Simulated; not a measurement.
# Ga16H4CN16: the cost of one run

Computed with an electronic-structure code (DFT PBE+D3(BJ), scalar-relativistic, plane waves, PAW, unless a step's input says otherwise).

The COD entry's cell or inner coordinates are ideal or old and differ from later refinements, so a difference from it is no clean test against experiment.

2 further runs of the same task are left out: 2 set aside as unsound or not needed.

### 1 Starting point

The structure is trigonal, space group P3m1 (No. 156). Conventional cell: a = 3.197 Å, b = 3.197 Å, c = 24.455 Å, α = 90.00°, β = 90.00°, γ = 120.00°. N (site symmetry 3m) is surrounded by 3 Ga at 1.95 Å. Ga (site symmetry 3m) has 4 N at 1.95 to 1.96 Å in its first shell of neighbours. N (site symmetry 3m) has 4 Ga at 1.95 to 1.96 Å in its first shell of neighbours. Ga (site symmetry 3m) is surrounded by 4 N at 1.95 to 2.03 Å. N (site symmetry 3m) has 4 Ga at 1.93 to 2.03 Å in its first shell of neighbours. Around Ga (site symmetry 3m) lie 4 N at 1.93 to 2.06 Å. N (site symmetry 3m) is surrounded by 4 Ga at 1.94 to 2.06 Å. Around Ga (site symmetry 3m) lie 3 N at 1.94 Å.

Structure file:

```xyz
32
Lattice="6.3931 0.0000 0.0000 -3.1966 5.5366 0.0000 0.0000 0.0000 24.4555" Properties=species:S:1:pos:R:3 pbc="T T T"
N     0.0000    1.8455    8.0000
N    -1.5983    4.6138    8.0000
N     3.1966    1.8455    8.0000
N     1.5983    4.6138    8.0000
Ga    1.5983    0.9228    8.6426
Ga    0.0000    3.6911    8.6426
Ga    4.7948    0.9228    8.6426
Ga    3.1966    3.6911    8.6426
N     1.5983    0.9228   10.6043
N     0.0000    3.6911   10.6043
N     4.7948    0.9228   10.6043
N     3.1966    3.6911   10.6043
Ga    0.0000    1.8455   11.2469
Ga   -1.5983    4.6138   11.2469
Ga    3.1966    1.8455   11.2469
Ga    1.5983    4.6138   11.2469
N     0.0000    1.8455   13.2759
N    -1.5983    4.6138   13.2759
N     3.1966    1.8455   13.2759
N     1.5983    4.6138   13.2759
Ga    1.5983    0.9228   13.8354
Ga    0.0000    3.6911   13.8354
Ga    4.7948    0.9228   13.8354
Ga    3.1966    3.6911   13.8354
N     1.5983    0.9228   15.8984
N     0.0000    3.6911   15.8984
N     4.7948    0.9228   15.8984
N     3.1966    3.6911   15.8984
Ga    0.0000    1.8455   16.4808
Ga   -1.5983    4.6138   16.4808
Ga    3.1966    1.8455   16.4808
Ga    1.5983    4.6138   16.4808
```

Planes are indexed in the bulk's conventional cell (P6_3mc (No. 186)), a = 3.197 Å, b = 3.197 Å, c = 5.209 Å, α = 90.00°, β = 90.00°, γ = 120.00°.

It is a (001) slab, 8.5 Å thick as cut, with 16 Å of vacuum, in a 2×2 surface cell; its outer planes are Ga (top) and N (bottom). An earlier relaxation, lower half held, gave -66679.6758 eV, work function 3.82 eV (top face), 7.65 eV (bottom face), dipole along +c 0.749 e·Å per cell.

### 2 CH4, flat, over a top (Ga) site

Input file input.yaml:

```yaml
crystal:
  lattice:
    - [6.3931260417, 0.0, 0.0]
    - [-3.1965630209, 5.5366095617, 0.0]
    - [0.0, 0.0, 28.260179291]
  atoms:
    - { symbol: "N", position: [0.1666666667, 0.3333333333, 0.2830838375] }
    - { symbol: "N", position: [0.1666666667, 0.8333333333, 0.2830838375] }
    - { symbol: "N", position: [0.6666666667, 0.3333333333, 0.2830838375] }
    - { symbol: "N", position: [0.6666666667, 0.8333333333, 0.2830838375] }
    - { symbol: Ga, position: [0.3333333333, 0.1666666667, 0.3058233511] }
    - { symbol: Ga, position: [0.3333333333, 0.6666666667, 0.3058233511] }
    - { symbol: Ga, position: [0.8333333333, 0.1666666667, 0.3058233511] }
    - { symbol: Ga, position: [0.8333333333, 0.6666666667, 0.3058233511] }
    - { symbol: "N", position: [0.3333333333, 0.1666666667, 0.3752377297] }
    - { symbol: "N", position: [0.3333333333, 0.6666666667, 0.3752377297] }
    - { symbol: "N", position: [0.8333333333, 0.1666666667, 0.3752377297] }
    - { symbol: "N", position: [0.8333333333, 0.6666666667, 0.3752377297] }
    - { symbol: Ga, position: [0.1666666667, 0.3333333333, 0.3979772434] }
    - { symbol: Ga, position: [0.1666666667, 0.8333333333, 0.3979772434] }
    - { symbol: Ga, position: [0.6666666667, 0.3333333333, 0.3979772434] }
    - { symbol: Ga, position: [0.6666666667, 0.8333333333, 0.3979772434] }
    - { symbol: "N", position: [0.1666666667, 0.3333333333, 0.4697757913] }
    - { symbol: "N", position: [0.1666666667, 0.8333333333, 0.4697757913] }
    - { symbol: "N", position: [0.6666666667, 0.3333333333, 0.4697757913] }
    - { symbol: "N", position: [0.6666666667, 0.8333333333, 0.4697757913] }
    - { symbol: Ga, position: [0.3333333333, 0.1666666667, 0.4895711614] }
    - { symbol: Ga, position: [0.3333333333, 0.6666666667, 0.4895711614] }
    - { symbol: Ga, position: [0.8333333333, 0.1666666667, 0.4895711614] }
    - { symbol: Ga, position: [0.8333333333, 0.6666666667, 0.4895711614] }
    - { symbol: "N", position: [0.3333333333, 0.1666666667, 0.5625726512] }
    - { symbol: "N", position: [0.3333333333, 0.6666666667, 0.5625726512] }
    - { symbol: "N", position: [0.8333333333, 0.1666666667, 0.5625726512] }
    - { symbol: "N", position: [0.8333333333, 0.6666666667, 0.5625726512] }
    - { symbol: Ga, position: [0.1666666667, 0.3333333333, 0.5831812284] }
    - { symbol: Ga, position: [0.1666666667, 0.8333333333, 0.5831812284] }
    - { symbol: Ga, position: [0.6666666667, 0.3333333333, 0.5831812284] }
    - { symbol: Ga, position: [0.6666666667, 0.8333333333, 0.5831812284] }
    - { symbol: C, position: [0.5769793441, 0.7482777602, 0.7034281655] }
    - { symbol: H, position: [0.4002880823, 0.7412310821, 0.7055725255] }
    - { symbol: H, position: [0.6928930569, 0.8562510376, 0.733381974] }
    - { symbol: H, position: [0.5480695706, 0.5622955878, 0.7052328249] }
    - { symbol: H, position: [0.6666666667, 0.8333333333, 0.6695217988] }
basis:
  ecutwfc: 420
kpoints:
  mp_grid: { grid: [3, 3, 1] }
hamiltonian:
  xc: pbe
  dispersion: d3bj
scf:
  occupations: { method: gaussian, width: 0.05 }
output:
  forces: true
  eigenvalues: true
  write_density: true
  write_potential: true
  elf: true
  volumetric_format: npy
relax:
  adjacent_minimum: "off"
  f_tol: 0.04
  max_steps: 100
  constraints: [{ sites: [0, 1, 2, 3, 4, 5, 6, 7, 8, 9, 10, 11, 12, 13, 14, 15] }]
efield:
  axis: 3
  dipole_correction: true
  ramp_width: 0.04
```

The run is started by

```sh
$ dft run input.yaml --threads 4 --pin off --max-ram 10240MiB --backend cpu --events-out ev --progress --plain --runs-dir out
```

What time and memory should one allow on 4 threads of Intel Xeon Platinum 8488C (Sapphire Rapids), shared host?

About 15 min, with a peak of 3.7 GiB.
